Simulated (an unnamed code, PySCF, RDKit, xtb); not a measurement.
# Isomers of C6H5N3, a sample narrowed down, part 2 of 2

Which of a sample of isomers of C6H5N3 is the most stable in the gas at 298.15 K, and what are its properties? The sample is small against all isomers, and the most stable one of this formula need not be in it.

xtb, the unnamed code and PySCF; isolated molecules. Earlier steps stand in the parts before.

**11. c661a at CCSD(T)/def2-SVP**

Input file input.yaml:

```yaml
crystal:
  periodic: [false, false, false]
  atoms:
    - {symbol: C, position_ang: [-0.808891, -1.430093, 1.226588]}
    - {symbol: C, position_ang: [-0.585533, -0.023445, 1.313451]}
    - {symbol: C, position_ang: [-0.002843, 0.692260, 0.284347]}
    - {symbol: C, position_ang: [0.365823, -0.036471, -0.869161]}
    - {symbol: C, position_ang: [0.141434, -1.449450, -0.956429]}
    - {symbol: C, position_ang: [-0.456075, -2.161728, 0.108085]}
    - {symbol: "N", position_ang: [0.945187, 0.371445, -2.021566]}
    - {symbol: "N", position_ang: [1.032663, -0.756218, -2.701274]}
    - {symbol: "N", position_ang: [0.588500, -1.874844, -2.160283]}
    - {symbol: H, position_ang: [-1.274485, -1.937867, 2.076254]}
    - {symbol: H, position_ang: [-0.887946, 0.497424, 2.226570]}
    - {symbol: H, position_ang: [0.169341, 1.769180, 0.348308]}
    - {symbol: H, position_ang: [1.438781, -0.763132, -3.633584]}
    - {symbol: H, position_ang: [-0.625930, -3.238704, 0.039041]}
basis:
  gaussian: {orbitals: def2-SVP}
correlation: {method: ccsd_t, frozen_orbitals: {C: 1, H: 0, "N": 1}}
```

Launch:

```
$ dft run input.yaml --threads 4 --pin off --max-ram 7830MiB --events-out events.jsonl --progress --plain --runs-dir runs
```

Output, cut to the lines that bear on the results:

```text
Warning: RAYON_NUM_THREADS=4 ignored (pool sized by the plan → 4); use --threads N
Functional definition: HF
  name "HF"
[...]
1567 factors; integrals over basis functions are off by at most 1.3e-3 eV
[...]
mean field -10697.20333756 eV, -393.1149718305 hartree, gradient 2.6e-6 eV, S^2 0.000000; 0 other end points of the search recorded, 0 dependent functions left out; unrestricted orbitals would lower it
9 core orbitals not correlated: weight in the atoms' cores, before any rotation towards them, 1.000 or more for the frozen orbitals, at most 0.000 for the correlated occupied ones
reference -10697.20333756 eV, -393.1149718305 hartree; 22, 22 occupied and 120, 120 virtual orbitals, 1567 factors
second order -34.66492587 eV of doubles, -0.00000000 eV of singles
cycle   1  -34.00220622 eV  change    6.6e-1 eV  update   1.5e-1
[...]
cycle  10  -35.28849298 eV  change    1.4e-5 eV  update   4.3e-5
perturbative correction -1.67272626 eV, -0.0614715563 hartree
Total energy: -10734.16455680 eV, -394.4732715843 hartree
```

Run time: 33 s. Hardware: 4 threads of Intel Xeon Platinum 8259CL at 2.50GHz (Skylake/Cascade Lake), shared host; peak memory 1.5 GiB.

For c664a, c661a, c871a the log finds that unrestricted Hartree-Fock orbitals lie lower, a sign to watch the closed-shell reference there.

**12. The ranking**

Energies in kcal/mol from c664a; G adds the thermal terms to the CCSD(T)/def2-SVP + MP2/def2-TZVPP - MP2/def2-SVP energy. The columns left of the relaxed level are at the tight-binding geometries.

```csv
label,SMILES,spin,GFN2-xTB,HF/STO-3G,r2SCAN-D4/def2-SVP,"r2SCAN-D4/def2-SVP, relaxed",HF/def2-SVP,MP2/def2-SVP,CCSD(T)/def2-SVP + MP2/def2-TZVPP - MP2/def2-SVP,G,share at equilibrium,T1
c664a,N#Cc1ncccc1N,singlet,0.0,0.0,0.0,0.0,0.0,0.0,0.0,0.0,100.0 %,0.013
c871a,Cc1nccnc1C#N,singlet,2.6,-5.4,10.2,10.1,6.2,6.0,6.7,5.7,< 0.1 %,0.013
c661a,c1ccc2n[nH]nc2c1,singlet,-12.9,5.0,4.3,4.4,24.6,10.3,11.8,15.8,< 0.1 %,0.012
```

Lowest found: c664a, `N#Cc1ncccc1N`, a singlet. Bond lengths: C1–C2 1.435 Å, C3–C4 1.405 Å, C4–C5 1.388 Å, C2–C6 1.428 Å, C5–C6 1.412 Å, C1–N7 1.167 Å, C2–N8 1.338 Å, C3–N8 1.328 Å, C6–N9 1.359 Å, C3–H10 1.096 Å, C4–H11 1.094 Å, C5–H12 1.095 Å, N9–H13 1.010 Å, N9–H14 1.013 Å. Some angles: C1–C2–C6 117.3°, C1–C2–N8 118.5°, C6–C2–N8 124.3°, C2–C1–N7 174.6°, C3–C4–C5 119.6°, C4–C3–N8 122.4°, C4–C5–C6 119.4°, C2–C6–C5 115.9°, C2–C6–N9 121.6°, C5–C6–N9 122.5°.

```xyz
14

C    -1.7110   -1.9869    0.7710
C    -0.6352   -1.0994    0.4315
C     0.8645    0.5070    1.0747
C     1.3890    0.5906   -0.2264
C     0.8671   -0.2153   -1.2283
C    -0.1831   -1.1077   -0.9231
N    -2.5878   -2.7375    0.9407
N    -0.1254   -0.3188    1.3915
N    -0.7231   -1.9435   -1.8486
H     1.2623    1.1335    1.8812
H     2.2029    1.2868   -0.4474
H     1.2597   -0.1703   -2.2490
H    -0.4845   -1.8401   -2.8248
H    -1.5442   -2.4905   -1.6173
```

**13. Density, orbitals and dipole (PBE0/def2-SVPD)**

Input file input.yaml:

```yaml
crystal:
  periodic: [false, false, false]
  atoms:
    - {symbol: C, position_ang: [-1.711037, -1.986934, 0.770957]}
    - {symbol: C, position_ang: [-0.635206, -1.099436, 0.431546]}
    - {symbol: C, position_ang: [0.864539, 0.507003, 1.074651]}
    - {symbol: C, position_ang: [1.388978, 0.590617, -0.226447]}
    - {symbol: C, position_ang: [0.867120, -0.215279, -1.228258]}
    - {symbol: C, position_ang: [-0.183129, -1.107689, -0.923108]}
    - {symbol: N, position_ang: [-2.587820, -2.737489, 0.940662]}
    - {symbol: N, position_ang: [-0.125448, -0.318798, 1.391486]}
    - {symbol: "N", position_ang: [-0.723124, -1.943516, -1.848618]}
    - {symbol: H, position_ang: [1.262290, 1.133456, 1.881168]}
    - {symbol: H, position_ang: [2.202853, 1.286800, -0.447429]}
    - {symbol: H, position_ang: [1.259673, -0.170327, -2.249023]}
    - {symbol: H, position_ang: [-0.484536, -1.840080, -2.824797]}
    - {symbol: H, position_ang: [-1.544244, -2.490497, -1.617294]}
basis:
  gaussian: {orbitals: def2-SVPD}
magnetization: {spin_polarized: false}
hamiltonian: {xc: {name: PBE0}}
output: {forces: true, orbitals: {seedname: orbitals}}
```

Launch:

```
$ dft run input.yaml --threads 4 --pin off --max-ram 7830MiB --events-out events.jsonl --progress --plain --runs-dir runs
```

Output, cut to the lines that bear on the results:

```text
Warning: RAYON_NUM_THREADS=4 ignored (pool sized by the plan → 4); use --threads N
Functional definition: PBE0
  name "PBE0"
[...]
1859 factors; their error is unknown
[...]
mean field -10752.88173196 eV, -395.1611150845 hartree, gradient 1.3e-5 eV, S^2 0.000000; 0 other end points of the search recorded, 0 dependent functions left out
[...]
reference -10752.88176948 eV, -395.1611164635 hartree; 31, 31 occupied and 189, 189 virtual orbitals, 1859 factors
[...]
Atom 9 at     1.262290     1.133456     1.881168 Å, force    -0.046092    -0.069913    -0.086360 eV/Å
Atom 10 at     2.202853     1.286800    -0.447429 Å, force    -0.065004    -0.055235     0.025599 eV/Å
Atom 11 at     1.259673    -0.170327    -2.249023 Å, force    -0.027059    -0.000353     0.081008 eV/Å
Atom 12 at    -0.484536    -1.840080    -2.824797 Å, force    -0.072880    -0.052884     0.154172 eV/Å
Atom 13 at    -1.544244    -2.490497    -1.617294 Å, force     0.131559     0.067427    -0.076544 eV/Å
Dipole moment:     0.657463     0.393881    -0.977454 e Å
```

It took 6 s on 4 threads of Intel Xeon Platinum 8259CL at 2.50GHz (Skylake/Cascade Lake), shared host; peak memory 0.75 GiB.

**14. Electronic excitations (TD-PBE0/def2-SVPD)**

An in-house driver calls PySCF's response routines at TD-PBE0/def2-SVPD; it has no typed input.

Output:

```text
coarse grid: 12808 points
cycle   1  E = -395.0561073239  dE =  1.525e+00  |g| = 4.739e-01  |ddm| = 8.861e+00
cycle   2  E = -394.9011242717  dE =  1.550e-01  |g| = 9.712e-01  |ddm| = 3.530e+00
cycle   3  E = -395.1100583359  dE = -2.089e-01  |g| = 1.435e-01  |ddm| = 1.959e+00
cycle   4  E = -395.1140597033  dE = -4.001e-03  |g| = 6.436e-02  |ddm| = 6.248e-01
cycle   5  E = -395.1148560464  dE = -7.963e-04  |g| = 2.350e-02  |ddm| = 2.451e-01
cycle   6  E = -395.1149768430  dE = -1.208e-04  |g| = 6.214e-03  |ddm| = 1.142e-01
cycle   7  E = -395.1149871542  dE = -1.031e-05  |g| = 1.943e-03  |ddm| = 2.868e-02
cycle   8  E = -395.1149881692  dE = -1.015e-06  |g| = 4.122e-04  |ddm| = 4.976e-03
final grid: 127088 points
cycle   9  E = -395.1611229034  dE = -3.098e-05  |g| = 6.551e-03  |ddm| = 1.504e-01
cycle  10  E = -395.1611210764  dE =  1.827e-06  |g| = 7.416e-03  |ddm| = 4.156e-02
cycle  11  E = -395.1611332898  dE = -1.221e-05  |g| = 1.443e-03  |ddm| = 2.144e-02
cycle  12  E = -395.1611337342  dE = -4.445e-07  |g| = 4.534e-04  |ddm| = 3.885e-03
cycle  13  E = -395.1611337733  dE = -3.904e-08  |g| = 1.890e-04  |ddm| = 9.556e-04
cycle  14  E = -395.1611337805  dE = -7.257e-09  |g| = 5.280e-05  |ddm| = 7.011e-04
cycle  15  E = -395.1611337811  dE = -5.973e-10  |g| = 2.249e-05  |ddm| = 3.019e-04
converged SCF energy = -395.1611337811

Static polarisability (au): isotropic 91.862, principal 50.310 96.779 128.499

Singlet excitations
state   eV       nm        f      main configurations
  1   4.1663    297.6   0.11701   H->L 0.95
  2   4.5603    271.9   0.00215   H-1->L 0.99
  3   5.3903    230.0   0.10142   H->L+1 0.81, H-2->L 0.16
  4   5.6799    218.3   0.00151   H-1->L+1 0.97
  5   5.9723    207.6   0.00016   H->L+3 0.94
  6   5.9764    207.5   0.00448   H->L+2 0.97
  7   6.2159    199.5   0.40228   H-2->L 0.75, H->L+1 0.14
  8   6.4422    192.5   0.00009   H-3->L 0.93

Triplet excitations (Tamm-Dancoff, eV): 3.1015 3.7496 3.9194
```

The roots found:

```csv
excited state,energy (eV),strength
1,4.166,0.1170
2,4.560,0.0022
3,5.390,0.1014
4,5.680,0.0015
5,5.972,0.0002
6,5.976,0.0045
7,6.216,0.4023
8,6.442,0.0001
```

**15. NMR shieldings (GIAO PBE0/pcSseg-1)**

An in-house driver calls PySCF's response routines at GIAO PBE0/pcSseg-1; it has no typed input.

Output:

```text
coarse grid: 12808 points
cycle   1  E = -395.2702846907  dE =  1.610e+00  |g| = 4.915e-01  |ddm| = 3.866e+00
cycle   2  E = -395.1126365883  dE =  1.576e-01  |g| = 9.938e-01  |ddm| = 1.460e+00
cycle   3  E = -395.3264812089  dE = -2.138e-01  |g| = 1.511e-01  |ddm| = 9.432e-01
cycle   4  E = -395.3307988358  dE = -4.318e-03  |g| = 6.629e-02  |ddm| = 1.787e-01
cycle   5  E = -395.3316142874  dE = -8.155e-04  |g| = 2.397e-02  |ddm| = 6.560e-02
cycle   6  E = -395.3317358218  dE = -1.215e-04  |g| = 6.339e-03  |ddm| = 2.819e-02
cycle   7  E = -395.3317460431  dE = -1.022e-05  |g| = 2.086e-03  |ddm| = 9.287e-03
cycle   8  E = -395.3317471624  dE = -1.119e-06  |g| = 4.262e-04  |ddm| = 2.269e-03
final grid: 127088 points
cycle   9  E = -395.3788857101  dE = -3.223e-05  |g| = 6.816e-03  |ddm| = 3.753e-02
cycle  10  E = -395.3788850565  dE =  6.536e-07  |g| = 7.336e-03  |ddm| = 1.334e-02
cycle  11  E = -395.3788963436  dE = -1.129e-05  |g| = 1.433e-03  |ddm| = 6.293e-03
cycle  12  E = -395.3788967652  dE = -4.215e-07  |g| = 4.731e-04  |ddm| = 1.356e-03
cycle  13  E = -395.3788968062  dE = -4.098e-08  |g| = 1.954e-04  |ddm| = 4.959e-04
cycle  14  E = -395.3788968136  dE = -7.472e-09  |g| = 5.326e-05  |ddm| = 1.770e-04
cycle  15  E = -395.3788968142  dE = -5.962e-10  |g| = 2.142e-05  |ddm| = 7.145e-05
converged SCF energy = -395.3788968142

GIAO shielding tensors (ppm)
atom      isotropic    diamagn.    paramagn.     s11        s22        s33       span
  0 C       62.213     259.536    -197.323    -52.516    -49.482    288.638    341.154
  1 C       64.089     250.751    -186.662    -19.101     81.923    129.444    148.545
  2 C       40.083     250.393    -210.310    -59.752     33.531    146.471    206.223
  3 C       51.615     256.404    -204.790    -60.990     43.833    172.002    232.992
  4 C       61.628     252.112    -190.484    -29.053     47.390    166.547    195.600
  5 C       32.203     253.824    -221.621    -60.315     -1.409    158.334    218.649
  6 N      -61.169     340.674    -401.843   -224.633   -181.209    222.335    446.968
  7 N     -106.373     329.053    -435.426   -440.346   -175.037    296.265    736.611
  8 N      186.710     317.059    -130.349    150.787    176.021    233.321     82.534
  9 H       23.161      29.241      -6.080     19.609     23.920     25.954      6.345
 10 H       24.132      30.117      -5.985     21.721     23.486     27.191      5.470
 11 H       24.394      30.958      -6.563     20.768     24.206     28.209      7.441
 12 H       27.464      30.339      -2.875     20.753     25.973     35.665     14.912
 13 H       26.523      31.066      -4.543     19.146     26.735     33.688     14.543
```

Isotropic shieldings, averaged over atoms that the bond graph makes equivalent (absolute, not shifts):

```
   atoms  shielding (ppm)
      C1             62.2
      C2             64.1
      C3             40.1
      C4             51.6
      C5             61.6
      C6             32.2
      N7            -61.2
      N8           -106.4
      N9            186.7
     H10            23.16
     H11            24.13
     H12            24.39
H13, H14            26.99
```

**16. The cation at the same geometry (PBE0/def2-SVPD)**

input.yaml, as its differences from that of step 13:

```diff
@@ -19,4 +19,4 @@
   gaussian: {orbitals: def2-SVPD}
-magnetization: {spin_polarized: false}
-hamiltonian: {xc: {name: PBE0}}
-output: {forces: true, orbitals: {seedname: orbitals}}
+total_charge: 1
+magnetization: {spin_polarized: true, initial_magnetization: 1}
+hamiltonian: {xc: pbe0}
```

Launch:

```
$ dft run input.yaml --threads 4 --pin off --max-ram 7830MiB --events-out events.jsonl --progress --plain --runs-dir runs
```

Output, cut to the lines that bear on the results:

```text
Warning: RAYON_NUM_THREADS=4 ignored (pool sized by the plan → 4); use --threads N
Functional definition: PBE0
  name "PBE0"
[...]
1859 factors; their error is unknown
[...]
mean field -10744.29396184 eV, -394.8455203536 hartree, gradient 3.7e-5 eV, S^2 0.781825; 0 other end points of the search recorded, 0 dependent functions left out
reference -10744.29400069 eV, -394.8455217814 hartree; 31, 30 occupied and 189, 190 virtual orbitals, 1859 factors
Total energy: -10744.29400069 eV, -394.8455217814 hartree
```

Run time: 9.6 s. Hardware: 4 threads of Intel Xeon Platinum 8259CL at 2.50GHz (Skylake/Cascade Lake), shared host; peak memory 0.91 GiB.

Difference from the parent: 8.59 eV.

**17. The anion at the same geometry (PBE0/def2-SVPD)**

Input file input.yaml:

```yaml
crystal:
  periodic: [false, false, false]
  atoms:
    - symbol: C
      position_ang: [-1.711037, -1.986934, 0.770957]
    - symbol: C
      position_ang: [-0.635206, -1.099436, 0.431546]
    - symbol: C
      position_ang: [0.864539, 0.507003, 1.074651]
    - symbol: C
      position_ang: [1.388978, 0.590617, -0.226447]
    - symbol: C
      position_ang: [0.867120, -0.215279, -1.228258]
    - symbol: C
      position_ang: [-0.183129, -1.107689, -0.923108]
    - symbol: "N"
      position_ang: [-2.587820, -2.737489, 0.940662]
    - symbol: "N"
      position_ang: [-0.125448, -0.318798, 1.391486]
    - symbol: N
      position_ang: [-0.723124, -1.943516, -1.848618]
    - symbol: H
      position_ang: [1.262290, 1.133456, 1.881168]
    - symbol: H
      position_ang: [2.202853, 1.286800, -0.447429]
    - symbol: H
      position_ang: [1.259673, -0.170327, -2.249023]
    - symbol: H
      position_ang: [-0.484536, -1.840080, -2.824797]
    - symbol: H
      position_ang: [-1.544244, -2.490497, -1.617294]
basis:
  gaussian:
    orbitals: def2-SVPD
total_charge: -1
magnetization:
  spin_polarized: true
  initial_magnetization: 1
hamiltonian:
  xc: pbe0
scf:
  lower_state_search: off
```

Launch:

```
$ dft run input.yaml --threads 4 --pin off --max-ram 7830MiB --events-out events.jsonl --progress --plain --runs-dir runs
```

Output, cut to the lines that bear on the results:

```text
Warning: RAYON_NUM_THREADS=4 ignored (pool sized by the plan → 4); use --threads N
Functional definition: PBE0
  name "PBE0"
[...]
1859 factors; their error is unknown
[...]
mean field -10752.98222649 eV, -395.1648081904 hartree, gradient 8.6e-6 eV, S^2 0.764224; 0 other end points of the search recorded, 0 dependent functions left out
reference -10752.98226572 eV, -395.1648096320 hartree; 32, 31 occupied and 188, 189 virtual orbitals, 1859 factors
Total energy: -10752.98226572 eV, -395.1648096320 hartree
Checks for a lower state left out: stability, starts, cluster_reference, orbital_swaps, neighbouring_geometries, increment
```

Run time: 7.5 s. Hardware: 4 threads of Intel Xeon Platinum 8259CL at 2.50GHz (Skylake/Cascade Lake), shared host; peak memory 0.83 GiB.

Parent less the species with the added electron: 0.10 eV.

**18. The triplet at the same geometry (PBE0/def2-SVPD)**

Input file input.yaml:

```yaml
basis:
  gaussian:
    orbitals: def2-SVPD
crystal:
  periodic: [false, false, false]
  atoms:
    - {symbol: C, position_ang: [-1.711037, -1.986934, 0.770957]}
    - {symbol: C, position_ang: [-0.635206, -1.099436, 0.431546]}
    - {symbol: C, position_ang: [0.864539, 0.507003, 1.074651]}
    - {symbol: C, position_ang: [1.388978, 0.590617, -0.226447]}
    - {symbol: C, position_ang: [0.867120, -0.215279, -1.228258]}
    - {symbol: C, position_ang: [-0.183129, -1.107689, -0.923108]}
    - {symbol: "N", position_ang: [-2.587820, -2.737489, 0.940662]}
    - {symbol: N, position_ang: [-0.125448, -0.318798, 1.391486]}
    - {symbol: "N", position_ang: [-0.723124, -1.943516, -1.848618]}
    - {symbol: H, position_ang: [1.262290, 1.133456, 1.881168]}
    - {symbol: H, position_ang: [2.202853, 1.286800, -0.447429]}
    - {symbol: H, position_ang: [1.259673, -0.170327, -2.249023]}
    - {symbol: H, position_ang: [-0.484536, -1.840080, -2.824797]}
    - {symbol: H, position_ang: [-1.544244, -2.490497, -1.617294]}
magnetization:
  spin_polarized: true
  initial_magnetization: 2
hamiltonian:
  xc: {name: PBE0}
```

Launch:

```
$ dft run input.yaml --threads 4 --pin off --max-ram 7830MiB --events-out events.jsonl --progress --plain --runs-dir runs
```

Output, cut to the lines that bear on the results:

```text
Warning: RAYON_NUM_THREADS=4 ignored (pool sized by the plan → 4); use --threads N
Functional definition: PBE0
  name "PBE0"
[...]
1859 factors; their error is unknown
[...]
mean field -10749.75246326 eV, -395.0461165810 hartree, gradient 1.8e-5 eV, S^2 2.018173; 2 other end points of the search recorded, 0 dependent functions left out
reference -10749.75250127 eV, -395.0461179777 hartree; 32, 30 occupied and 188, 190 virtual orbitals, 1859 factors
Total energy: -10749.75250127 eV, -395.0461179777 hartree
```

It took 13 s on 4 threads of Intel Xeon Platinum 8259CL at 2.50GHz (Skylake/Cascade Lake), shared host; peak memory 0.93 GiB.

It lies 3.13 eV above the singlet.

**19. Summary of results**

What follows sums up all 2 parts.

| quantity | value |
| --- | --- |
| lowest structure found | N#Cc1ncccc1N, singlet |
| next finalist | Cc1nccnc1C#N, singlet, 5.7 kcal/mol higher in G |
| share at equilibrium, among the finalists | 100.0 % |
| funnel | 25 starts, 24 minima at GFN2-xTB, 11 screening runs, 4 relaxed, 3 ranked |
| dipole moment (PBE0/def2-SVPD) | 5.97 D |
| HOMO energy (PBE0/def2-SVPD) | -6.80 eV |
| LUMO energy (PBE0/def2-SVPD) | -1.83 eV |
| HOMO–LUMO gap (PBE0/def2-SVPD) | 4.97 eV |
| lowest excitation (TD-PBE0/def2-SVPD) | 4.17 eV (f = 0.117) |
| strongest of the states computed, same level | 6.22 eV (f = 0.402) |
| lowest triplet excitation, same level, Tamm-Dancoff | 3.10 eV |
| vertical ionisation energy | 8.59 eV |
| vertical electron affinity | 0.10 eV |
| vertical triplet less singlet | +3.13 eV |

**Reading.** The search ends on `N#Cc1ncccc1N`. The margin of 5.7 kcal/mol over the next finalist is beyond the usual error of the last level; it says nothing of structures that weren't ranked. r2SCAN-D4/def2-SVP, r2SCAN-D4/def2-SVP, relaxed, HF/def2-SVP and MP2/def2-SVP already put its bonding pattern lowest among the structures in one piece; GFN2-xTB favours the singlet c1ccn2nncc2c1 (c694a, not a finalist); HF/STO-3G favours the singlet Cc1nccnc1C#N. The search is not exhaustive (a finite list of starts, one conformer a finalist), so a lower isomer can't be ruled out. Only 14 drawn patterns were tried, so whole families of isomers are missing, and the result ranks this sample alone. The lowest isomer need not be the one that is made and kept in a bottle, which depends on barriers.
